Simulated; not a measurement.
# SnP5: properties of a relaxed candidate

The task, for SnP5: see whether it has a gap, which orbitals make up the states near it and how charge is shared.

Computed with an electronic-structure code (DFT PBE, scalar-relativistic, plane waves, PAW, unless a step's input says otherwise).

3 further runs of the same task are left out: 1 that didn't finish, 2 set aside as unsound or not needed. Runs told in other sessions of the task aren't counted.

### 1 The system as given

It takes space group P4/mmm (No. 123, tetragonal). Conventional cell: a = 5.631 Å, b = 5.631 Å, c = 5.153 Å, α = 90.00°, β = 90.00°, γ = 90.00°. Sn (site symmetry 4/mmm) has 8 P at 3.04 Å in its first shell of neighbours. P (site symmetry m2m) is surrounded by 3 P at 2.28 to 2.37 Å and 2 Sn at 3.04 Å. Around P (site symmetry 4/mmm) lie 4 P at 2.37 Å.

As a file:

```
Sn P
1.0
     5.63071    0.00000    0.00000
     0.00000    5.63071    0.00000
     0.00000    0.00000    5.15337
Sn P
1 5
Cartesian
  0.0000 0.0000 0.0000
  1.1382 1.1382 2.5767
  4.4925 4.4925 2.5767
  4.4925 1.1382 2.5767
  1.1382 4.4925 2.5767
  2.8154 2.8154 2.5767
```

It is the end of an earlier relaxation with the same method, from a generated guess; it needn't be the stable form of this composition. At a tolerance of 0.05 Å it has space group P4/mmm (No. 123); it has 27.23 Å³/atom, an uncorrected energy of +0.49 eV/atom over the elements.

### 2 Bands, states and charges

input.yaml

```yaml
crystal:
  lattice:
    - [5.6307057006, 0.0, 0.0]
    - [0.0, 5.6307057006, 0.0]
    - [0.0, 0.0, 5.1533694706]
  atoms:
    - { symbol: Sn, position: [0.0, 0.0, 0.0] }
    - { symbol: P, position: [0.2021366013, 0.2021366013, 0.5] }
    - { symbol: P, position: [0.7978633987, 0.7978633987, 0.5] }
    - { symbol: P, position: [0.7978633987, 0.2021366013, 0.5] }
    - { symbol: P, position: [0.2021366013, 0.7978633987, 0.5] }
    - { symbol: P, position: [0.5, 0.5, 0.5] }
basis:
  ecutwfc: 420
kpoints:
  mp_grid: { grid: [8, 8, 8] }
  band_path:
    path:
      - [[0.0, 0.0, 0.0], [0.0, 0.5, 0.0], [0.5, 0.5, 0.0], [0.0, 0.0, 0.0], [0.0, 0.0, 0.5], [0.0, 0.5, 0.5], [0.5, 0.5, 0.5], [0.0, 0.0, 0.5]]
      - [[0.0, 0.5, 0.0], [0.0, 0.5, 0.5]]
      - [[0.5, 0.5, 0.0], [0.5, 0.5, 0.5]]
    npoints: 14
hamiltonian:
  xc: pbe
scf:
  occupations: { method: gaussian, width: 0.1 }
  n_extra_bands: 15
output:
  forces: true
  stress: true
  eigenvalues: true
  populations: true
  dos: { projected: true, de: 0.02, nscf_kmesh: { grid: [10, 10, 10] } }
  bader: true
  write_density: true
  write_potential: true
  elf: true
  volumetric_format: npy
```

Run with:

```
dft run input.yaml --threads 1 --pin off --max-ram 2560MiB --backend cpu --events-out ev --progress --plain --runs-dir out
```

The program printed, cut to the lines that bear on the results:

```text
Warning: RAYON_NUM_THREADS=1 ignored (pool sized by the plan → 1); use --threads N
scf.n_extra_bands = 15 over 20 filled bands (N_el = 39.0): the run solves 35 bands
[...]
Pseudopotentials: kind: paw
Pseudopotential: Sn, paw, valence charge 14, recommended cutoff 420 eV (normal), Sn.paw
Pseudopotential: P, paw, valence charge 5, recommended cutoff 420 eV (normal), P.paw
Functional definition: PBE
[...]
Crystal: 6 atoms, lattice volume = 163.387 Å³
Basis set: ecut = 420 eV, 3205 PW (Γ), exchange–correlation on 80×80×72 points (8 copies of the dense FFT grid, shifted against one another)
Bands: 35, of which v1, the nominal top of the filled ones, is band 20 counted from 1 (19 counted from 0)
Symmetry: 16 space group operations
Space group: P4/mmm (ITA 123), of the structure as read, at distance tolerance 5.5e-5 Å
k-points: 75 of 512
[...]
SCF iter   1: F=—  HF=-9799.712805 eV  |F-HF|=—  |Δ(HF+E_count)|=         —  Δρ=5.94e-3  dr2=1.78e-1  ethr=1.77e-3  ⟨swp⟩=8.9  Hψ=16687  notcnv=0  defer=124
[...]
SCF iter   7: F=-9799.667525 eV  HF=-9799.667525 eV  |F-HF|=1.19e-7  |Δ(HF+E_count)|=   3.34e-8  Δρ=7.58e-6  dr2=9.06e-8  ethr=2.56e-10  ⟨swp⟩=18.2  Hψ=24856  notcnv=0
[...]
NSCF: frozen V_eff on 129 k-points
NSCF: frozen V_eff on 126 k-points
SCF converged after 7 iterations
Free energy (F): -9799.667525 eV
[...]
E sigma→0 (E₀):  -9799.662095 eV
Entropy (-TS):   -0.010859 eV (-1.810 meV/atom)
Fermi energy:    5.237690 eV
[...]
--- Forces (eV/Å), atoms counted from 1 ---
  atom   1  Sn     0.00000000     0.00000000     0.00000000
  atom   2  P      0.00037251     0.00037251     0.00000000
  atom   3  P     -0.00037251    -0.00037251     0.00000000
  atom   4  P     -0.00037251     0.00037251     0.00000000
  atom   5  P      0.00037251    -0.00037251     0.00000000
  atom   6  P     -0.00000000    -0.00000000     0.00000000
[...]
--- Stress (GPa, compression-positive) ---
       -0.010411       0.000000       0.000000
        0.000000      -0.010411       0.000000
        0.000000       0.000000       0.011421
  P = ⅓ Tr σ = -0.0031 GPa (-0.031 kbar)
--- Band table (eV; the first three rows and the last of 75) ---
[...]
--- Löwdin populations: 6 sites ---
  site symbol       q [e]
     0     Sn     13.6179
     1      P      4.9591
     2      P      4.9591
     3      P      4.9591
     4      P      4.9591
     5      P      5.0474
  spilling = 0.012779 (of n_electrons = 39.000000)
--- Bader charges: 6 sites ---
  site symbol  charge [e]  shift [e]
     0     Sn      0.7806     0.0000
     1      P     -0.1984     0.0003
     2      P     -0.1984     0.0003
     3      P     -0.1984     0.0003
     4      P     -0.1984     0.0003
     5      P      0.0131     0.0013
  estimated error of the sums over rays = 1.8e-4 e
```

Run time: 4.4 min. Hardware: 1 thread of Intel Xeon at 2.50GHz (Skylake/Cascade Lake), shared host; peak memory 0.74 GiB.

By site:

```
atom  Löwdin electrons  Bader charge (e)  Bader volume (Å³)
 Sn1             13.62             +0.78               32.0
  P2              4.96             -0.20               24.1
  P3              4.96             -0.20               24.1
  P4              4.96             -0.20               24.1
  P5              4.96             -0.20               24.1
  P6              5.05             +0.01               25.9
```

The Löwdin counts miss 0.50 of the 39 electrons, which the atomic orbitals do not span, so they are no charges.

bands.tsv at the labelled points (eV, zero at the Fermi level; the bands nearest the Fermi level):

```tsv
point	band 16	band 17	band 18	band 19	band 20	band 21	band 22	band 23
Γ	-2.58	-1.74	-1.74	-1.34	0.67	0.67	1.09	2.91
X	-2.09	-1.45	-1.39	-0.41	0.05	0.30	0.31	0.79
M	-3.85	-2.40	-2.14	-2.14	-0.11	-0.11	0.41	0.41
Γ	-2.58	-1.74	-1.74	-1.34	0.67	0.67	1.09	2.91
Z	-3.06	-2.64	-2.64	0.29	0.79	1.66	2.74	2.74
R	-2.05	-1.33	-0.88	-0.74	-0.38	-0.09	0.90	1.43
A	-3.52	-3.52	-2.83	-0.47	0.11	0.11	1.02	1.80
Z	-3.06	-2.64	-2.64	0.29	0.79	1.66	2.74	2.74
X	-2.09	-1.45	-1.39	-0.41	0.05	0.30	0.31	0.79
R	-2.05	-1.33	-0.88	-0.74	-0.38	-0.09	0.90	1.43
M	-3.85	-2.40	-2.14	-2.14	-0.11	-0.11	0.41	0.41
A	-3.52	-3.52	-2.83	-0.47	0.11	0.11	1.02	1.80
```

States per cell in windows of 1 eV, from dos.tsv and pdos.tsv (zero at the Fermi level):

| from | to | total | Sn 5p | P 3s | P 3p |
| --- | --- | --- | --- | --- | --- |
| -8 | -7 | 1.60 | 0.03 | 0.46 | 0.66 |
| -7 | -6 | 1.52 | 0.03 | 0.23 | 0.95 |
| -6 | -5 | 2.32 | 0.09 | 0.17 | 1.96 |
| -5 | -4 | 2.75 | 0.14 | 0.28 | 2.15 |
| -4 | -3 | 3.07 | 0.44 | 0.22 | 2.22 |
| -3 | -2 | 3.17 | 0.37 | 0.26 | 2.32 |
| -2 | -1 | 2.81 | 0.16 | 0.47 | 1.96 |
| -1 | 0 | 2.23 | 0.20 | 0.27 | 1.56 |
| 0 | 1 | 4.16 | 0.93 | 0.44 | 2.48 |
| 1 | 2 | 3.42 | 0.96 | 0.32 | 1.80 |
| 2 | 3 | 3.73 | 0.92 | 0.28 | 1.99 |
| 3 | 4 | 4.09 | 0.92 | 0.16 | 1.83 |
| 4 | 5 | 3.17 | 0.14 | 0.08 | 1.26 |
| 5 | 6 | 2.87 | 0.07 | 0.03 | 0.66 |

A further 20 or so states lie below the table's range.

Density in a lattice plane of the grid's cell (edges 5.63 and 5.63 Å, at 0.500 of the third edge), which holds P.

Values in e/Å³, 12 rows by 12 columns:
```
0.34 0.49 0.69 0.71 0.41 0.13 0.07 0.13 0.41 0.71 0.69 0.49
0.59 0.69 0.21 0.29 0.57 0.21 0.11 0.21 0.57 0.29 0.21 0.69
0.58 0.71 0.29 0.40 0.66 0.30 0.19 0.30 0.66 0.40 0.29 0.71
0.29 0.41 0.57 0.66 0.58 0.48 0.47 0.48 0.58 0.66 0.57 0.41
0.10 0.13 0.21 0.30 0.48 0.68 0.49 0.68 0.48 0.30 0.21 0.13
0.05 0.07 0.11 0.19 0.47 0.49 0.06 0.49 0.47 0.19 0.11 0.07
0.10 0.13 0.21 0.30 0.48 0.68 0.49 0.68 0.48 0.30 0.21 0.13
0.29 0.41 0.57 0.66 0.58 0.48 0.47 0.48 0.58 0.66 0.57 0.41
0.58 0.71 0.29 0.40 0.66 0.30 0.19 0.30 0.66 0.40 0.29 0.71
0.59 0.69 0.21 0.29 0.57 0.21 0.11 0.21 0.57 0.29 0.21 0.69
0.34 0.49 0.69 0.71 0.41 0.13 0.07 0.13 0.41 0.71 0.69 0.49
0.22 0.34 0.59 0.58 0.29 0.10 0.05 0.10 0.29 0.58 0.59 0.34
```
Columns run along the first of these edges and rows up along the second, over one cell in 12 and 12 even steps from the bottom left corner. Atoms in the plane (fractional): P at (0.20, 0.20), P at (0.80, 0.80), P at (0.80, 0.20), P at (0.20, 0.80), P at (0.50, 0.50).

ELF in the same plane.

Ten even steps from '0' (0.01) to '9' (0.84):
```
335789987521012578998753
566666888741114788866666
887300158852125885100378
998200048863136884000289
999400279863236897200499
788755899865556899855788
567889998887778889998876
235677777886468877777653
011233357850005875333211
000111246720002764211100
011233357850005875333211
235677777886468877777653
567889998887778889998876
788755899865556899855788
999400279863236897200499
998200048863136884000289
887300158852125885100378
566666888741114788866666
335789987521012578998753
224789986420002468998742
```
Columns run along the first of these edges and rows up along the second, over one cell in 24 and 20 even steps from the bottom left corner. Atoms in the plane (fractional): P at (0.20, 0.20), P at (0.80, 0.80), P at (0.80, 0.20), P at (0.20, 0.80), P at (0.50, 0.50).

Both are smooth fields of the valence electrons: close to the nuclei they are not physical.

The highest ELF values outside the cores: 0.94 beside P, off the lines to its neighbours, 1.0 Å from P; 0.86 on the P–P line, 0.8 Å from P; 0.86 in the shell around P, 0.7 Å from P.

### 3 Variant: symmetry.detect false, mp_grid.grid [4, 4, 4]

input.yaml

```yaml
crystal:
  lattice:
    - [5.6307057006, 0.0, 0.0]
    - [0.0, 5.6307057006, 0.0]
    - [0.0, 0.0, 5.1533694706]
  atoms:
    - { symbol: Sn, position: [0.0, 0.0, 0.0] }
    - { symbol: P, position: [0.2021366013, 0.2021366013, 0.5] }
    - { symbol: P, position: [0.7978633987, 0.7978633987, 0.5] }
    - { symbol: P, position: [0.7978633987, 0.2021366013, 0.5] }
    - { symbol: P, position: [0.2021366013, 0.7978633987, 0.5] }
    - { symbol: P, position: [0.5, 0.5, 0.5] }
  symmetry: { detect: false }
basis:
  ecutwfc: 420
kpoints:
  mp_grid: { grid: [4, 4, 4] }
hamiltonian:
  xc: pbe
scf:
  occupations: { method: gaussian, width: 0.1 }
output:
  forces: true
  eigenvalues: true
  stress: true
```

Run with:

```
dft run input.yaml --threads 1 --pin off --max-ram 2560MiB --backend cpu --events-out ev --progress --plain --runs-dir out
```

The program printed, cut to the lines that bear on the results:

```text
Warning: RAYON_NUM_THREADS=1 ignored (pool sized by the plan → 1); use --threads N
[...]
Pseudopotentials: kind: paw
Pseudopotential: Sn, paw, valence charge 14, recommended cutoff 420 eV (normal), Sn.paw
Pseudopotential: P, paw, valence charge 5, recommended cutoff 420 eV (normal), P.paw
Functional definition: PBE
[...]
Crystal: 6 atoms, lattice volume = 163.387 Å³
Basis set: ecut = 420 eV, 3205 PW (Γ), exchange–correlation on 80×80×72 points (8 copies of the dense FFT grid, shifted against one another)
Bands: 26, of which v1, the nominal top of the filled ones, is band 20 counted from 1 (19 counted from 0)
Symmetry: 1 space group operations
k-points: 36 of 64 (time reversal used)
[...]
SCF iter   1: F=—  HF=-9799.708132 eV  |F-HF|=—  |Δ(HF+E_count)|=         —  Δρ=5.38e-3  dr2=1.77e-1  ethr=1.77e-3  ⟨swp⟩=8.6  Hψ=5493  notcnv=0
[...]
SCF iter   7: F=-9799.666240 eV  HF=-9799.666240 eV  |F-HF|=1.21e-8  |Δ(HF+E_count)|=   2.44e-7  Δρ=3.94e-6  dr2=2.86e-8  ethr=2.56e-10  ⟨swp⟩=12.7  Hψ=5457  notcnv=0
[...]
SCF converged after 7 iterations
Free energy (F): -9799.666240 eV
[...]
E sigma→0 (E₀):  -9799.659336 eV
Entropy (-TS):   -0.013807 eV (-2.301 meV/atom)
Fermi energy:    5.324613 eV
[...]
--- Forces (eV/Å), atoms counted from 1 ---
  atom   1  Sn    -0.00000099    -0.00000047    -0.00000093
  atom   2  P      0.01580905     0.01581023     0.00000034
  atom   3  P     -0.01580994    -0.01580749     0.00000047
  atom   4  P     -0.01580916     0.01580758     0.00000066
  atom   5  P      0.01581025    -0.01581055     0.00000029
  atom   6  P     -0.00000158     0.00000058    -0.00000020
[...]
--- Stress (GPa, compression-positive) ---
        0.452898       0.000001      -0.000001
        0.000001       0.452901       0.000000
       -0.000001       0.000000       0.241144
  P = ⅓ Tr σ = 0.3823 GPa (3.823 kbar)
--- Band table (eV; the first three rows and the last of 36) ---
[... band rows left out ...]
[...]
```

It took 24 s on 1 thread of Intel Xeon at 2.50GHz (Skylake/Cascade Lake), shared host; peak memory 0.42 GiB.

```
    run     ending  energy change  pressure (GPa)  gap (eV)  force (eV/Å)  cycles     time
 step 2  converged              0             0.0      0.00          0.00       7  4.4 min
variant  converged  +0.2 meV/atom             0.4      0.00          0.02       7     24 s
```

Changing the use of symmetry and k-point mesh moves the energy by +0.2 meV/atom, and the pressure goes from 0.0 to 0.4 GPa and the largest force goes from 0.00 to 0.02 eV/Å. The energy is not variational in the mesh, so the sign tells nothing.

### 4 Results

| quantity | value |
| --- | --- |
| gap | none (metal) |
| states at the Fermi level | 1.47 per eV per cell |
| Bader charges | Sn +0.78, P -0.20 to +0.01 e |

In words: There is no gap at this level. Of the projected weight within 0.25 eV of the Fermi level, the largest part is P 3p (69 %) and P 3s (16 %). Bader charges reach 0.8 e, so charge transfer in this metal is moderate.
